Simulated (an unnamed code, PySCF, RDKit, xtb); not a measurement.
# Which structure has the formula BGeNH2?, part 2 of 2

Task: start from the formula BGeNH2, draw up candidate structures, narrow them down in stages, and characterise the one that lies lowest at 298.15 K.

xtb, the unnamed code and PySCF; isolated molecules. The steps go on from the part before.

### Step 12. Putting it together

Energies in kcal/mol from c301a; G adds the thermal terms to the CCSD(T)/def2-TZVPP energy. The columns left of the relaxed level are at the tight-binding geometries.

```tsv
label	SMILES	spin	GFN2-xTB	HF/STO-3G	r2SCAN-D4/def2-SVP	r2SCAN-D4/def2-TZVP	HF/def2-TZVPP	MP2/def2-TZVPP	CCSD(T)/def2-TZVPP	G	share at equilibrium	T1
c301a	[BH2][N][Ge] ‡	singlet	0.0	0.0	0.0	0.0	0.0	0.0	0.0	0.0	100.0 %	0.018
c474	[BH][N][GeH] ‡	singlet	7.3	20.0	10.5	10.2	3.3	12.2	9.5	7.4	< 0.1 %	0.015
c884a	[BH]1[NH][Ge]1 ‡	singlet	32.1	17.9	7.7	7.2	8.6	10.2	7.8	9.4	< 0.1 %	0.015
```

‡ marks the bonded skeleton alone, with all bonds drawn single: no Lewis structure was assigned that passes a check against the bond lengths.

Lowest found: c301a, `[BH2][N][Ge]` ‡, a singlet of point group C2v. Bond lengths: B1–N3 1.391 Å, Ge2–N3 1.676 Å, B1–H4 1.203 Å, B1–H5 1.203 Å. Angles: B1–N3–Ge2 180.0°, N3–B1–H4 120.2°, N3–B1–H5 120.2°, H4–B1–H5 119.6°.

```xyz
5

B     0.8580    0.4785   -0.1456
Ge   -1.3078   -0.7891   -1.9089
N    -0.1244   -0.0961   -0.9459
H     1.9961    0.5335   -0.5305
H     0.5742    0.9231    0.9352
```

‡ marks the bonded skeleton alone, with all bonds drawn single: no Lewis structure was assigned that passes a check against the bond lengths.

### Step 13. Density, orbitals and dipole (PBE0/def2-TZVPD)

The input, input.yaml:

```yaml
crystal:
  periodic: [false, false, false]
  atoms:
    - symbol: B
      position_ang: [0.858040, 0.478485, -0.145599]
    - symbol: Ge
      position_ang: [-1.307813, -0.789116, -1.908915]
    - symbol: "N"
      position_ang: [-0.124429, -0.096116, -0.945920]
    - symbol: H
      position_ang: [1.996085, 0.533500, -0.530470]
    - symbol: H
      position_ang: [0.574204, 0.923090, 0.935200]
basis:
  gaussian:
    orbitals: def2-TZVPD
magnetization:
  spin_polarized: false
  initial_magnetization: 0
hamiltonian:
  xc: {name: PBE0}
output: {forces: true, orbitals: {seedname: orbitals}}
```

The run is started by

```bash
$ dft run input.yaml --threads 2 --pin off --max-ram 4350MiB --events-out events.jsonl --progress --plain --runs-dir runs
```

What it wrote, shortened:

```text
Warning: RAYON_NUM_THREADS=2 ignored (pool sized by the plan → 2); use --threads N
Functional definition: PBE0
  name "PBE0"
[...]
872 factors; their error is unknown
[...]
mean field -58707.76799692 eV, -2157.4706803324 hartree, gradient 4.5e-5 eV, S^2 0.000000; 0 other end points of the search recorded, 0 dependent functions left out
[...]
reference -58707.76802774 eV, -2157.4706814652 hartree; 23, 23 occupied and 123, 123 virtual orbitals, 872 factors
Total energy: -58707.76802774 eV, -2157.4706814652 hartree
Atom 0 at     0.858040     0.478485    -0.145599 Å, force    -0.039435    -0.022653    -0.031682 eV/Å
Atom 1 at    -1.307813    -0.789116    -1.908915 Å, force     0.173877     0.101929     0.141157 eV/Å
Atom 2 at    -0.124429    -0.096116    -0.945920 Å, force    -0.150096    -0.088188    -0.121537 eV/Å
Atom 3 at     1.996085     0.533500    -0.530470 Å, force     0.017879     0.001747    -0.004233 eV/Å
Atom 4 at     0.574204     0.923090     0.935200 Å, force    -0.002225     0.007165     0.016295 eV/Å
Dipole moment:    -0.377298    -0.220922    -0.307010 e Å
```

It took 2.7 s on 2 threads of Arm Neoverse V1, shared host.

### Step 14. Frequencies after a tight-binding relaxation (GFN2-xTB)

The input, start.xyz:

```xyz
5
c301a
B      0.858040     0.478485    -0.145599
Ge    -1.307813    -0.789116    -1.908915
N     -0.124429    -0.096116    -0.945920
H      1.996085     0.533500    -0.530470
H      0.574204     0.923090     0.935200
```

The run is started by

```bash
$ xtb start.xyz --gfn 2 --ohess tight
```

What it wrote, shortened:

```text
* xtb version 6.7.1
[...]
          :  # basis functions                  20          :
[...]
          :  # electrons                        14          :
[...]
          :  Hamiltonian                  GFN2-xTB          :
[...]
          :  net charge                          0          :
          :  unpaired electrons                  0          :
[...]
   *** convergence criteria satisfied after 16 iterations ***
[...]
   *** GEOMETRY OPTIMIZATION CONVERGED AFTER 8 ITERATIONS ***
[...]
   *** convergence criteria satisfied after 3 iterations ***
[...]
         ::                     SUMMARY                     ::
         :::::::::::::::::::::::::::::::::::::::::::::::::::::
         :: total energy              -7.138338592342 Eh    ::
         :: gradient norm              0.000017301149 Eh/a0 ::
         :: HOMO-LUMO gap              2.698227233608 eV    ::
         ::.................................................::
         :: SCC energy                -7.208961681847 Eh    ::
         :: -> isotropic ES            0.021588879662 Eh    ::
         :: -> anisotropic ES          0.009823700194 Eh    ::
         :: -> anisotropic XC          0.001163398651 Eh    ::
         :: -> dispersion             -0.002396960414 Eh    ::
         :: repulsion energy           0.070623089504 Eh    ::
         :: add. restraining           0.000000000000 Eh    ::
         :: total charge              -0.000000000000 e     ::
         :::::::::::::::::::::::::::::::::::::::::::::::::::::
[...]
         7        2.0000           -0.3613657              -9.8333 (HOMO)
         8                         -0.2622077              -7.1350 (LUMO)
[...]
     #   Z          covCN         q      C6AA      α(0)
     1   5          2.722     0.264    17.486     7.007
     2  32          0.845     0.276   280.847    35.849
     3   7          1.677    -0.327    29.151     7.975
     4   1          0.937    -0.107     5.791     3.762
     5   1          0.937    -0.107     5.791     3.762
[...]
          | TOTAL ENERGY               -7.138338592342 Eh   |
          | TOTAL ENTHALPY             -7.109114495445 Eh   |
          | TOTAL FREE ENERGY          -7.140175581353 Eh   |
          | GRADIENT NORM               0.000017295432 Eh/α |
[...]
```

### Step 15. Electronic excitations (TD-B3LYP/def2-SVPD)

An in-house driver calls PySCF's response routines at TD-B3LYP/def2-SVPD; it has no typed input.

What it wrote:

```text
coarse grid: 22664 points
cycle   1  E = -2157.4005932426  dE = -4.392e-01  |g| = 7.608e-01  |ddm| = 4.651e+00
cycle   2  E = -2155.6885146453  dE =  1.712e+00  |g| = 2.339e+00  |ddm| = 3.661e+00
cycle   3  E = -2157.5348463129  dE = -1.846e+00  |g| = 2.134e-01  |ddm| = 2.755e+00
cycle   4  E = -2157.5441060100  dE = -9.260e-03  |g| = 1.329e-01  |ddm| = 5.263e-01
cycle   5  E = -2157.5470207673  dE = -2.915e-03  |g| = 2.306e-02  |ddm| = 1.431e-01
cycle   6  E = -2157.5472146380  dE = -1.939e-04  |g| = 9.170e-03  |ddm| = 4.840e-02
cycle   7  E = -2157.5472323965  dE = -1.776e-05  |g| = 3.571e-03  |ddm| = 1.030e-02
cycle   8  E = -2157.5472359005  dE = -3.504e-06  |g| = 5.076e-04  |ddm| = 2.761e-03
final grid: 45984 points
cycle   9  E = -2157.5472441965  dE =  6.099e-07  |g| = 1.618e-03  |ddm| = 2.270e-03
cycle  10  E = -2157.5472385262  dE =  5.670e-06  |g| = 4.946e-03  |ddm| = 6.022e-03
cycle  11  E = -2157.5472448921  dE = -6.366e-06  |g| = 4.635e-05  |ddm| = 4.456e-03
cycle  12  E = -2157.5472448930  dE = -9.350e-10  |g| = 7.900e-06  |ddm| = 8.950e-05
converged SCF energy = -2157.5472448930

Static polarisability (au): isotropic 57.013, principal 39.531 44.123 87.386

Singlet excitations
state   eV       nm        f      main configurations
  1   2.9140    425.5   0.00000   H->L 0.99
  2   4.2418    292.3   0.03102   H->L+1 0.64, H-1->L 0.36
  3   5.2034    238.3   0.00000   H-1->L+1 0.97
  4   5.4273    228.4   0.07106   H-2->L 0.97
  5   5.7924    214.0   0.00000   H->L+2 0.90
  6   5.9821    207.3   0.58339   H-1->L 0.58, H->L+1 0.32
  7   6.2094    199.7   0.03810   H-2->L+1 0.89
  8   6.2383    198.7   0.00000   H-3->L 0.91

Triplet excitations (Tamm-Dancoff, eV): 2.6573 2.9153 4.0798
```

The roots found:

```tsv
excited state	energy (eV)	strength
1	2.914	0.0000
2	4.242	0.0310
3	5.203	0.0000
4	5.427	0.0711
5	5.792	0.0000
6	5.982	0.5834
7	6.209	0.0381
8	6.238	0.0000
```

### Step 16. NMR shieldings (GIAO PBE0/pcSseg-1)

An in-house driver calls PySCF's response routines at GIAO PBE0/pcSseg-1; it has no typed input.

What it wrote:

```text
coarse grid: 22664 points
cycle   1  E = -2157.0590175442  dE = -5.085e-01  |g| = 1.026e+00  |ddm| = 2.126e+00
cycle   2  E = -2155.6785851336  dE =  1.380e+00  |g| = 2.324e+00  |ddm| = 2.114e+00
cycle   3  E = -2157.1376133445  dE = -1.459e+00  |g| = 5.363e-01  |ddm| = 1.910e+00
cycle   4  E = -2157.2109392687  dE = -7.333e-02  |g| = 1.071e-01  |ddm| = 4.201e-01
cycle   5  E = -2157.2122400665  dE = -1.301e-03  |g| = 3.979e-02  |ddm| = 1.297e-01
cycle   6  E = -2157.2127566905  dE = -5.166e-04  |g| = 1.194e-02  |ddm| = 4.660e-02
cycle   7  E = -2157.2127882668  dE = -3.158e-05  |g| = 3.790e-03  |ddm| = 7.067e-03
cycle   8  E = -2157.2127921924  dE = -3.926e-06  |g| = 4.747e-04  |ddm| = 2.471e-03
final grid: 45984 points
cycle   9  E = -2157.2128037793  dE =  3.367e-07  |g| = 1.283e-03  |ddm| = 1.214e-03
cycle  10  E = -2157.2128011307  dE =  2.649e-06  |g| = 3.517e-03  |ddm| = 3.186e-03
cycle  11  E = -2157.2128041911  dE = -3.060e-06  |g| = 4.209e-05  |ddm| = 2.296e-03
cycle  12  E = -2157.2128041914  dE = -3.060e-10  |g| = 8.796e-06  |ddm| = 3.720e-05
converged SCF energy = -2157.2128041914

GIAO shielding tensors (ppm)
atom      isotropic    diamagn.    paramagn.     s11        s22        s33       span
  0 B       52.235     195.402    -143.167     -3.139     49.195    110.650    113.788
  1 Ge     982.914    2758.441   -1775.528    623.570    645.982   1679.189   1055.620
  2 N      -74.199     325.812    -400.010   -296.525   -261.212    335.140    631.665
  3 H       25.753      28.681      -2.929     24.956     25.555     26.747      1.790
  4 H       25.752      29.742      -3.990     24.954     25.554     26.748      1.794
```

Isotropic shieldings (absolute, not shifts):

```tsv
atoms	shielding (ppm)
B1	52.2
Ge2	982.9
N3	-74.2
H4	25.75
H5	25.75
```

### Step 17. The cation at the same geometry (PBE0/def2-TZVPD)

The input, input.yaml:

```yaml
crystal:
  periodic: [false, false, false]
  atoms:
    - {symbol: B, position_ang: [0.858040, 0.478485, -0.145599]}
    - {symbol: Ge, position_ang: [-1.307813, -0.789116, -1.908915]}
    - {symbol: N, position_ang: [-0.124429, -0.096116, -0.945920]}
    - {symbol: H, position_ang: [1.996085, 0.533500, -0.530470]}
    - {symbol: H, position_ang: [0.574204, 0.923090, 0.935200]}
basis:
  gaussian: {orbitals: def2-TZVPD}
total_charge: 1
magnetization: {spin_polarized: true, initial_magnetization: 1}
hamiltonian: {xc: {name: PBE0}}
```

The run is started by

```bash
$ dft run input.yaml --threads 2 --pin off --max-ram 4350MiB --events-out events.jsonl --progress --plain --runs-dir runs
```

What it wrote:

```text
Warning: RAYON_NUM_THREADS=2 ignored (pool sized by the plan → 2); use --threads N
Functional definition: PBE0
  name "PBE0"
  parameter a = 0.25
  parameter kappa = 0.804
  parameter beta = 0.06672455060314922
  exchange = (1 - a)*pbe_x(kappa = kappa, mu = beta*pi^2/3) + a*exact_x
  correlation = pbe_c(beta = beta)
872 factors; their error is unknown
mean field evaluation 1: about -58667.6233 eV, gradient 7.7e1 eV
mean field evaluation 2: about -58496.3881 eV, gradient 1.5e2 eV
mean field evaluation 4: about -58692.9712 eV, gradient 2.6e1 eV
mean field evaluation 8: about -58698.4978 eV, gradient 4.5e-1 eV
mean field evaluation 16: about -58698.7327 eV, gradient 7.4e-4 eV
mean field -58698.73270886 eV, -2157.1386396207 hartree, gradient 7.5e-6 eV, S^2 0.756595; 0 other end points of the search recorded, 0 dependent functions left out
reference -58698.73273806 eV, -2157.1386406938 hartree; 23, 22 occupied and 123, 124 virtual orbitals, 872 factors
Total energy: -58698.73273806 eV, -2157.1386406938 hartree
```

Run time: 3.9 s. Hardware: 2 threads of Arm Neoverse V1, shared host.

Difference from the parent: 9.04 eV.

### Step 18. The anion at the same geometry (PBE0/def2-TZVPD)

input.yaml, as its differences from that of step 17:

```diff
@@ -9,5 +9,11 @@
 basis:
-  gaussian: {orbitals: def2-TZVPD}
-total_charge: 1
-magnetization: {spin_polarized: true, initial_magnetization: 1}
-hamiltonian: {xc: {name: PBE0}}
+  gaussian:
+    orbitals: def2-TZVPD
+total_charge: -1
+magnetization:
+  spin_polarized: true
+  initial_magnetization: 1
+hamiltonian:
+  xc: pbe0
+scf:
+  lower_state_search: "off"
```

The run is started by

```bash
$ dft run input.yaml --threads 2 --pin off --max-ram 4350MiB --events-out events.jsonl --progress --plain --runs-dir runs
```

What it wrote, shortened:

```text
Warning: RAYON_NUM_THREADS=2 ignored (pool sized by the plan → 2); use --threads N
Functional definition: PBE0
  name "PBE0"
[...]
872 factors; their error is unknown
[...]
mean field -58708.47889048 eV, -2157.4968051889 hartree, gradient 4.0e-6 eV, S^2 0.765820; 0 other end points of the search recorded, 0 dependent functions left out
reference -58708.47892271 eV, -2157.4968063735 hartree; 24, 23 occupied and 122, 123 virtual orbitals, 872 factors
Total energy: -58708.47892271 eV, -2157.4968063735 hartree
Checks for a lower state left out: stability, starts, cluster_reference, orbital_swaps, neighbouring_geometries, increment
```

Wall time 2.6 s (2 threads of Arm Neoverse V1, shared host).

Parent less the species with the added electron: 0.71 eV.

### Step 19. The triplet at the same geometry (PBE0/def2-TZVPD)

The input, input.yaml:

```yaml
basis:
  gaussian:
    orbitals: def2-TZVPD
crystal:
  periodic: [false, false, false]
  atoms:
    - {symbol: B, position_ang: [0.858040, 0.478485, -0.145599]}
    - {symbol: Ge, position_ang: [-1.307813, -0.789116, -1.908915]}
    - {symbol: "N", position_ang: [-0.124429, -0.096116, -0.945920]}
    - {symbol: H, position_ang: [1.996085, 0.533500, -0.530470]}
    - {symbol: H, position_ang: [0.574204, 0.923090, 0.935200]}
magnetization:
  spin_polarized: true
  initial_magnetization: 2
hamiltonian:
  xc: {name: PBE0}
```

The run is started by

```bash
$ dft run input.yaml --threads 2 --pin off --max-ram 4350MiB --events-out events.jsonl --progress --plain --runs-dir runs
```

What it wrote:

```text
Warning: RAYON_NUM_THREADS=2 ignored (pool sized by the plan → 2); use --threads N
Functional definition: PBE0
  name "PBE0"
  parameter a = 0.25
  parameter kappa = 0.804
  parameter beta = 0.06672455060314922
  exchange = (1 - a)*pbe_x(kappa = kappa, mu = beta*pi^2/3) + a*exact_x
  correlation = pbe_c(beta = beta)
872 factors; their error is unknown
mean field evaluation 1: about -58681.3031 eV, gradient 6.0e1 eV
mean field evaluation 2: about -58471.0985 eV, gradient 1.7e2 eV
mean field evaluation 4: about -58704.1205 eV, gradient 1.0e1 eV
mean field evaluation 8: about -58704.9365 eV, gradient 4.0e-1 eV
mean field evaluation 16: about -58705.1738 eV, gradient 2.7e-3 eV
mean field evaluation 32: about -58705.1639 eV, gradient 8.7e-1 eV
mean field -58705.17382940 eV, -2157.3753464343 hartree, gradient 2.7e-6 eV, S^2 2.010063; 6 other end points of the search recorded, 0 dependent functions left out
reference -58705.17386091 eV, -2157.3753475923 hartree; 24, 22 occupied and 122, 124 virtual orbitals, 872 factors
Total energy: -58705.17386091 eV, -2157.3753475923 hartree
```

Run time: 11 s. Hardware: 2 threads of Arm Neoverse V1, shared host; peak memory 0.52 GiB.

It lies 2.59 eV above the singlet.

### Step 20. Stability of the closed-shell solution (PBE0/def2-SVP)

The input, calc.py:

```python
from pyscf import gto, dft

mol = gto.M(
    atom='''
B        0.858040       0.478485      -0.145599
Ge      -1.307813      -0.789116      -1.908915
N       -0.124429      -0.096116      -0.945920
H        1.996085       0.533500      -0.530470
H        0.574204       0.923090       0.935200
''',
    verbose=3,
    basis='def2-svp',
    max_memory=3100,
    spin=0,
)

calc0 = dft.RKS(mol)
calc0.xc = 'pbe0'
calc0 = calc0.density_fit(auxbasis='def2-universal-jkfit')
calc0.grids.level = 3
calc0.max_cycle = 100
calc0.kernel()
if not calc0.converged:
    calc0 = calc0.newton().run(calc0.mo_coeff, calc0.mo_occ)

e_tot = calc0.e_tot
print('Final energy', e_tot)
mo_i, mo_e, stable_i, stable_e = calc0.stability(internal=True, external=True, return_status=True)
print('stable: internal', stable_i, 'external', stable_e)
```

The run is started by

```bash
$ OMP_NUM_THREADS=2 python calc.py
```

What it wrote:

```text
converged SCF energy = -2157.11951922674
Final energy -2157.1195192267437
<class 'pyscf.df.df_jk.DFRKS'> wavefunction is stable in the internal stability analysis
<class 'pyscf.df.df_jk.DFRKS'> wavefunction is stable in the real -> complex stability analysis
<class 'pyscf.df.df_jk.DFRKS'> wavefunction is stable in the RHF/RKS -> UHF/UKS stability analysis
stable: internal True external True
```

### Step 21. Summary of results

What follows sums up all 2 parts.

| quantity | value |
| --- | --- |
| lowest structure found | [BH2][N][Ge] ‡, singlet, C2v |
| next finalist | [BH][N][GeH] ‡, singlet, 7.4 kcal/mol higher in G |
| share at equilibrium, among the finalists | 100.0 % |
| funnel | 29 starts, 14 minima at GFN2-xTB, 7 screening runs, 2 rescued, 4 relaxed, 3 ranked |
| harmonic wavenumbers, lowest and highest (r2SCAN-D4/def2-TZVP) | 144 and 2582 cm⁻¹ |
| rotational constants, same geometry | 7.739, 0.1328, 0.1305 cm⁻¹ |
| dipole moment (PBE0/def2-TZVPD) | 2.57 D |
| HOMO energy (PBE0/def2-TZVPD) | -7.02 eV |
| LUMO energy (PBE0/def2-TZVPD) | -2.50 eV |
| HOMO–LUMO gap (PBE0/def2-TZVPD) | 4.53 eV |
| lowest excitation (TD-B3LYP/def2-SVPD) | 2.91 eV (f = 0.000) |
| strongest of the states computed, same level | 5.98 eV (f = 0.583) |
| lowest triplet excitation, same level, Tamm-Dancoff | 2.66 eV |
| vertical ionisation energy | 9.04 eV |
| vertical electron affinity | 0.71 eV |
| vertical triplet less singlet | +2.59 eV |

**Reading.** The lowest structure found is `[BH2][N][Ge]` ‡. The margin of 7.4 kcal/mol over the next finalist is beyond the usual error of the last level; it says nothing of structures that weren't ranked. GFN2-xTB, HF/STO-3G, r2SCAN-D4/def2-SVP, r2SCAN-D4/def2-TZVP, HF/def2-TZVPP and MP2/def2-TZVPP already put its bonding pattern lowest among the structures in one piece. Lowest found is not proven lowest: the search is finite, and each finalist counts with one conformer.

‡ marks the bonded skeleton alone, with all bonds drawn single: no Lewis structure was assigned that passes a check against the bond lengths.
